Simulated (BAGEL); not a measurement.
# One shape, several levels: doublet CHBFO

Aim: a comparison of 4 runs (ROHF/6-31G*, UHF/6-31G*, ROHF/def2-SVPD, UHF/def2-SVPD) of doublet CHBFO. 

The results are computed with BAGEL 1.2.2.

## 1. The structure to begin with

CHBFO has 5 atoms, charge 0, and is taken as a doublet. SMILES of the parent species: `[O+]#CBF`. Geometry: relaxed at GFN2-xTB. That shape belongs to the parent species and isn't relaxed for this state.

Bond lengths: O1–C2 1.103 Å, C2–B3 1.597 Å, B3–F4 1.267 Å, B3–H5 1.177 Å. Angles: O1–C2–B3 170.6°, C2–B3–F4 119.5°, C2–B3–H5 115.9°, F4–B3–H5 124.6°.

## 2. The energy at ROHF/6-31G(d) (density fitting with qzvpp-jkfit, spherical functions) (run 1)

The input, input.json:

```json
{ "bagel": [

{
  "title": "molecule",
  "basis": "6-31gs.json",
  "df_basis": "qzvpp-jkfit",
  "angstrom": true,
  "geometry": [
    { "atom": "O", "xyz": [    0.493970,   -1.218080,    1.588380 ] },
    { "atom": "C", "xyz": [    0.146750,   -0.620160,    0.729320 ] },
    { "atom": "B", "xyz": [   -0.132910,    0.380610,   -0.483230 ] },
    { "atom": "F", "xyz": [   -1.214410,    0.281190,   -1.136490 ] },
    { "atom": "H", "xyz": [    0.706590,    1.176430,   -0.697970 ] }
  ]
},
{
  "title": "rohf",
  "nopen": 1
},
{
  "title": "print",
  "file": "orbitals.molden",
  "orbitals": true
}

]}
```

The basis set 6-31G* is read from a file made from the Basis Set Exchange's data (not shown).

Command:

```console
$ BAGEL_NUM_THREADS=1 BAGEL input.json > input.out
```

Output:

```text
* using 1 threads per process

  ===============================================================
  ===============================================================

  *** Geometry ***

  { "atom" : "O", "xyz" : [      0.933468,     -2.301838,      3.001603 ] },
  { "atom" : "C", "xyz" : [      0.277317,     -1.171933,      1.378215 ] },
  { "atom" : "B", "xyz" : [     -0.251163,      0.719249,     -0.913172 ] },
  { "atom" : "F", "xyz" : [     -2.294902,      0.531372,     -2.147655 ] },
  { "atom" : "H", "xyz" : [      1.335262,      2.223131,     -1.318972 ] },

  Number of auxiliary basis functions:      322

  Since a DF basis is specified, we compute 2- and 3-index integrals:
    o Being stored without compression. Storage requirement is 0.009 GB

  Number of basis functions:       58
  Number of electrons      :       29

    * METHOD: MOLECULE                             0.10

  *** Open-shell HF ***

  === Nuclear Repulsion ===
    88.9641229461

      * DIIS with orbital gradients will be used.

  === ROHF iteration (6-31gs.json) ===
      0       -237.25014411          0.05576971           0.04
      1       -237.34266294          0.04330121           0.04
      2       -237.38315002          0.03184210           0.03
[... 17 lines of this table left out ...]
     20       -237.43529062          0.00000001           0.04
    * SCF iteration converged.

    * S^2 (ROHF) is 0.7500

    * Permanent dipole moment:
           (   -0.111195,    -0.130000,     0.059806) a.u.

    * METHOD: ROHF                                 0.84

    * METHOD: PRINT                                0.01

  ===============================================================
```

Run time: 1.1 s. Hardware: 1 thread of Arm Neoverse V1, shared host.

## 3. The energy at UHF/6-31G(d) (density fitting with qzvpp-jkfit, spherical functions) (run 2)

The input, job.json:

```json
{ "bagel": [

{
  "title": "molecule",
  "basis": "6-31gs.json",
  "df_basis": "qzvpp-jkfit",
  "angstrom": "true",
  "geometry": [
    { "atom": "O", "xyz": [       0.493970,      -1.218080,       1.588380 ] },
    { "atom": "C", "xyz": [       0.146750,      -0.620160,       0.729320 ] },
    { "atom": "B", "xyz": [      -0.132910,       0.380610,      -0.483230 ] },
    { "atom": "F", "xyz": [      -1.214410,       0.281190,      -1.136490 ] },
    { "atom": "H", "xyz": [       0.706590,       1.176430,      -0.697970 ] }
  ]
},

{
  "title": "uhf",
  "nopen": 1
},

{
  "title": "print",
  "file": "orbitals.molden",
  "orbitals": "true"
}

]}
```

The basis set 6-31G* is read from a file made from the Basis Set Exchange's data (not shown).

Command:

```console
$ BAGEL_NUM_THREADS=1 BAGEL job.json > job.out
```

Output:

```text
* using 1 threads per process

  ===============================================================
  ===============================================================

  *** Geometry ***

  { "atom" : "O", "xyz" : [      0.933468,     -2.301838,      3.001603 ] },
  { "atom" : "C", "xyz" : [      0.277317,     -1.171933,      1.378215 ] },
  { "atom" : "B", "xyz" : [     -0.251163,      0.719249,     -0.913172 ] },
  { "atom" : "F", "xyz" : [     -2.294902,      0.531372,     -2.147655 ] },
  { "atom" : "H", "xyz" : [      1.335262,      2.223131,     -1.318972 ] },

  Number of auxiliary basis functions:      322

  Since a DF basis is specified, we compute 2- and 3-index integrals:
    o Being stored without compression. Storage requirement is 0.009 GB

  Number of basis functions:       58
  Number of electrons      :       29

    * METHOD: MOLECULE                             0.09

  *** Open-shell HF ***

  === Nuclear Repulsion ===
    88.9641229461

      * DIIS with orbital gradients will be used.

  === UHF iteration (6-31gs.json) ===
      0       -237.25014411          0.05576971           0.04
      1       -237.34595446          0.04305311           0.04
      2       -237.38731381          0.03140202           0.04
[... 19 lines of this table left out ...]
     22       -237.43822894          0.00000001           0.03
    * SCF iteration converged.

    * S^2 (UHF) is 0.7574

    * Permanent dipole moment:
           (   -0.112933,    -0.130235,     0.058654) a.u.

    * METHOD: UHF                                  0.89

    * METHOD: PRINT                                0.01

  ===============================================================
```

Wall time 1.1 s (1 thread of Arm Neoverse V1, shared host).

Run 3 isn't shown in full; the table further down has it.

## 4. A single-point energy at UHF/def2-SVPD (density fitting with qzvpp-jkfit) (run 4)

input.json: that of step 2 with these lines changed.

```diff
@@ -4,5 +4,5 @@
   "title": "molecule",
-  "basis": "6-31gs.json",
+  "basis": "def2-svpd.json",
   "df_basis": "qzvpp-jkfit",
-  "angstrom": true,
+  "angstrom": "true",
   "geometry": [
@@ -16,3 +16,4 @@
 {
-  "title": "rohf",
+  "title": "uhf",
+  "charge": 0,
   "nopen": 1
@@ -22,3 +23,3 @@
   "file": "orbitals.molden",
-  "orbitals": true
+  "orbitals": "true"
 }
```

The basis set def2-SVPD is read from a file made from the Basis Set Exchange's data (not shown).

Command:

```console
$ BAGEL_NUM_THREADS=1 BAGEL input.json > input.out
```

Output:

```text
* using 1 threads per process

  ===============================================================
  ===============================================================

  *** Geometry ***

  { "atom" : "O", "xyz" : [      0.933468,     -2.301838,      3.001603 ] },
  { "atom" : "C", "xyz" : [      0.277317,     -1.171933,      1.378215 ] },
  { "atom" : "B", "xyz" : [     -0.251163,      0.719249,     -0.913172 ] },
  { "atom" : "F", "xyz" : [     -2.294902,      0.531372,     -2.147655 ] },
  { "atom" : "H", "xyz" : [      1.335262,      2.223131,     -1.318972 ] },

  Number of auxiliary basis functions:      322

  Since a DF basis is specified, we compute 2- and 3-index integrals:
    o Being stored without compression. Storage requirement is 0.023 GB

  Number of basis functions:       94
  Number of electrons      :       29

    * METHOD: MOLECULE                             0.11

  *** Open-shell HF ***

  === Nuclear Repulsion ===
    88.9641229461

      * DIIS with orbital gradients will be used.

  === UHF iteration (def2-svpd.json) ===
      0       -236.98553471          0.04723728           0.06
      1       -237.12896263          0.03740885           0.06
      2       -237.19480047          0.02591980           0.06
[... 18 lines of this table left out ...]
     21       -237.26708987          0.00000001           0.06
    * SCF iteration converged.

    * S^2 (UHF) is 0.7588

    * Permanent dipole moment:
           (   -0.143098,    -0.114820,     0.019523) a.u.

    * METHOD: UHF                                  1.55

    * METHOD: PRINT                                0.02

  ===============================================================
```

Wall time 1.8 s (1 thread of Arm Neoverse V1, shared host).

## 5. Overview of the runs

```csv
run,level,energy (Eh),dipole moment (D),⟨S²⟩,wall time
1,"ROHF/6-31G* (density fitting with qzvpp-jkfit, spherical functions)",-237.435291,0.46,0.750,1.1 s
2,"UHF/6-31G* (density fitting with qzvpp-jkfit, spherical functions)",-237.438229,0.46,0.757,1.1 s
3,ROHF/def2-SVPD (density fitting with qzvpp-jkfit),-237.263899,0.46,0.750,1.8 s
4,UHF/def2-SVPD (density fitting with qzvpp-jkfit),-237.267090,0.47,0.759,1.8 s
```

## 6. Outcome

| quantity | value |
| --- | --- |
| run 4: total energy | -237.26709 Eh |
| run 4: dipole moment | 0.47 D |
| run 4: ⟨S²⟩ | 0.759 |

**Reading.** The dipole moment (its size) runs from 0.46 D (ROHF/6-31G*) to 0.47 D (UHF/def2-SVPD). The two ends differ in method and basis. All runs together took 5.8 s, the longest 1.8 s.
